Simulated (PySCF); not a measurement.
# IrCl6−: ligand-field states, part 3 of 3

PySCF 2.14.0. Atoms count from 0. The steps go on from the part before.

## (8) Ligand-field states: state-averaged CASSCF (bond length × 1.09) in water

What the job is given:

```
{"job": {"kind": "lf", "basis": {"metal": "x2c-TZVPall", "ligand": "x2c-SVPall"}, "nevpt": true, "solvent": "water", "reuse": true}, "charge": -1, "metal": "Ir", "open_shell": "d4"}
Ir     0.000000     0.000000     0.000000
Cl     0.000000     0.000000     2.485200
Cl     0.000000     0.000000    -2.485200
Cl     2.485200     0.000000     0.000000
Cl    -2.485200     0.000000     0.000000
Cl     0.000000     2.485200     0.000000
Cl    -0.000000    -2.485200     0.000000
```

Method: state-averaged CASSCF of the metal d shell, SC-NEVPT2 on the averaged canonical orbitals, state-interaction spin-orbit coupling.

Log:

```text
basis functions 189, electrons 180, active (4e, 5o)
start from the orbitals of the previous structure
stage 1: DIIS on the effective Fock matrix, level shift 0.30
cycle   1  E = -20590.3803160632  dE = -2.059e+04  max|g| = 3.459e+01
cycle   2  E = -20590.3267195243  dE =  5.360e-02  max|g| = 1.988e-01
cycle   3  E = -20590.6173668903  dE = -2.906e-01  max|g| = 4.870e-01
cycle   4  E = -20591.0322289112  dE = -4.149e-01  max|g| = 2.043e-01
cycle   5  E = -20591.0543171132  dE = -2.209e-02  max|g| = 1.444e-01
cycle   6  E = -20591.0663676534  dE = -1.205e-02  max|g| = 8.505e-02
cycle   7  E = -20591.0717169199  dE = -5.349e-03  max|g| = 2.446e-02
cycle   8  E = -20591.0721183492  dE = -4.014e-04  max|g| = 2.086e-02
cycle   9  E = -20591.0714868875  dE =  6.315e-04  max|g| = 3.178e-02
cycle  10  E = -20591.0705759387  dE =  9.109e-04  max|g| = 4.547e-02
cycle  11  E = -20591.0714482629  dE = -8.723e-04  max|g| = 3.508e-02
cycle  12  E = -20591.0722126711  dE = -7.644e-04  max|g| = 2.269e-02
cycle  13  E = -20591.0725725686  dE = -3.599e-04  max|g| = 1.409e-02
cycle  14  E = -20591.0726861683  dE = -1.136e-04  max|g| = 1.062e-02
cycle  15  E = -20591.0727579775  dE = -7.181e-05  max|g| = 7.500e-03
cycle  16  E = -20591.0727675184  dE = -9.541e-06  max|g| = 7.118e-03
cycle  17  E = -20591.0727817854  dE = -1.427e-05  max|g| = 6.323e-03
cycle  18  E = -20591.0727893889  dE = -7.604e-06  max|g| = 5.839e-03
cycle  19  E = -20591.0727955916  dE = -6.203e-06  max|g| = 5.450e-03
cycle  20  E = -20591.0728016585  dE = -6.067e-06  max|g| = 5.004e-03
cycle  21  E = -20591.0728042751  dE = -2.617e-06  max|g| = 4.798e-03
cycle  22  E = -20591.0728055322  dE = -1.257e-06  max|g| = 4.632e-03
cycle  23  E = -20591.0728070884  dE = -1.556e-06  max|g| = 4.335e-03
cycle  24  E = -20591.0728035033  dE =  3.585e-06  max|g| = 4.184e-03
cycle  25  E = -20591.0727926785  dE =  1.082e-05  max|g| = 4.130e-03
cycle  26  E = -20591.0727607142  dE =  3.196e-05  max|g| = 4.310e-03
stage 2: quasi-Newton rotations from the point of smallest gradient
cycle  29  E = -20591.0728181819  dE = -2.550e-05  max|g| = 1.947e-03
cycle  30  E = -20591.0728289719  dE = -1.079e-05  max|g| = 1.058e-03
cycle  31  E = -20591.0728330816  dE = -4.110e-06  max|g| = 6.905e-04
cycle  32  E = -20591.0728339547  dE = -8.731e-07  max|g| = 1.832e-04
cycle  33  E = -20591.0728340708  dE = -1.161e-07  max|g| = 6.620e-05
cycle  34  E = -20591.0728340843  dE = -1.350e-08  max|g| = 2.064e-05
cycle  35  E = -20591.0728340857  dE = -1.379e-09  max|g| = 6.592e-06
converged average energy = -20591.0728340857

 mult deg   label        CASSCF/cm-1   NEVPT2/cm-1
   3   3   3T1g                0.6           0.6
   1   3   1T2g             6441.1        6632.6
   1   2   1Eg              7832.9        7095.8
   1   1   1A1g            15514.2       15188.1
   5   2   5Eg             11574.7       17870.6
   3   2   3Eg             20394.3       25340.7
   3   3   3T1g            22854.8       28366.7
   3   3   3T2g            23227.0       28868.5
   3   1   3A1g            23945.0       29156.7
   3   1   3A2g            24572.4       29704.2
   3   2   3Eg             24908.4       29733.4
   1   3   1T2g            26902.9       31920.8
   1   1   1A2g            27045.9       31940.8
   1   3   1T1g            27960.2       32709.1
   1   2   1Eg             28885.3       33083.5
   1   1   1A1g            33277.6       35452.8
   3   3   3T2g            34279.4       35966.9
   3   3   3T1g            34114.8       36476.1
   1   3   1T1g            38655.2       39539.1
   1   3   1T2g            39585.8       40426.1
   5   3   5T2g            37822.0       46577.5
   3   3   3T2g            46937.9       52973.3
   3   3   3T1g            47494.6       53060.0
   3   3   3T2g            50897.0       54048.8
   3   3   3T1g            51053.8       55414.1
   3   2   3Eg             50611.3       55809.6
   1   3   1T2g            50849.9       56132.8
   1   2   1Eg             52991.0       57598.3
   1   1   1A1g            53817.1       57817.6
   1   3   1T2g            56099.8       58635.6
   1   3   1T1g            58405.1       59776.3
   3   3   3T1g            61672.1       59909.9
   1   1   1A2g            58993.1       60436.1
   3   1   3A2g            61902.6       62439.6
   1   2   1Eg             65058.5       63938.3
   1   3   1T2g            70069.3       65687.6
   1   2   1Eg             78216.4       69183.7
   1   1   1A1g            83124.9       72790.8
   3   3   3T1g            77439.8       75478.3
   3   3   3T2g            82263.9       77515.3
   1   3   1T1g            80350.1       78162.6
   1   3   1T2g            88268.6       79795.8
   1   1   1A1g           113344.6       90954.6

spin-orbit levels / cm-1
      0.00  x1  3T1g 0.86 1A1g 0.08 5Eg 0.03
   3596.45  x1  3T1g 0.95 5Eg 0.03
   3596.60  x1  3T1g 0.95 5Eg 0.03
   3596.93  x1  3T1g 0.95 5Eg 0.03
   5992.36  x1  3T1g 0.79 1T2g 0.17
   5992.46  x1  3T1g 0.79 1T2g 0.17
   5992.69  x1  3T1g 0.79 1T2g 0.17
   6190.62  x1  3T1g 0.83 1Eg 0.12
   6191.05  x1  3T1g 0.83 1Eg 0.12
  13212.96  x1  1T2g 0.77 3T1g 0.18
  13213.30  x1  1T2g 0.77 3T1g 0.18
  13213.46  x1  1T2g 0.77 3T1g 0.18
  13475.67  x1  1Eg 0.83 3T1g 0.13
  13476.47  x1  1Eg 0.83 3T1g 0.13
  21891.55  x1  1A1g 0.81 3T1g 0.10 3T1g 0.06
  23290.85  x1  5Eg 0.94 3T2g 0.04
  23338.60  x3  5Eg 0.91
  23404.48  x1  5Eg 0.89
  23404.54  x1  5Eg 0.89
  23422.36  x2  5Eg 0.87
  23422.39  x1  5Eg 0.87
  23474.42  x1  5Eg 0.85 3T1g 0.04 3T1g 0.03
  29351.92  x1  3Eg 0.64 3T1g 0.11 3T2g 0.08
  29351.94  x1  3Eg 0.64 3T1g 0.11 3T2g 0.08
  29351.99  x1  3Eg 0.64 3T1g 0.11 3T2g 0.08
  30546.48  x1  3Eg 0.81 1T2g 0.04 3Eg 0.03
  30546.57  x1  3Eg 0.81 1T2g 0.04 3Eg 0.03
  30546.61  x1  3Eg 0.81 1T2g 0.04 3Eg 0.03
  32156.34  x1  3T1g 0.81 5Eg 0.07 1A1g 0.06
  32353.72  x1  3T1g 0.51 3A1g 0.13 3Eg 0.11
```

Wall time 47 s (1 thread of Arm Neoverse V1, shared host); peak memory 0.61 GiB.

Warnings kept with the result: an active orbital is not mainly the metal shell.

An active orbital is only 51 % metal, under the run's own bar for a metal shell, so levels, ζ, ground spin and magnetism of this run may not be those of the metal's shell and are not read here.

## (9) What came out

This closing draws on all 3 parts.

| quantity | value |
| --- | --- |
| ligand-field states | no level gives a usable value |

In words: Steps 2, 3, 4, 5, 6, 7, 8 are set aside: its active space failed the test for the metal's shell.
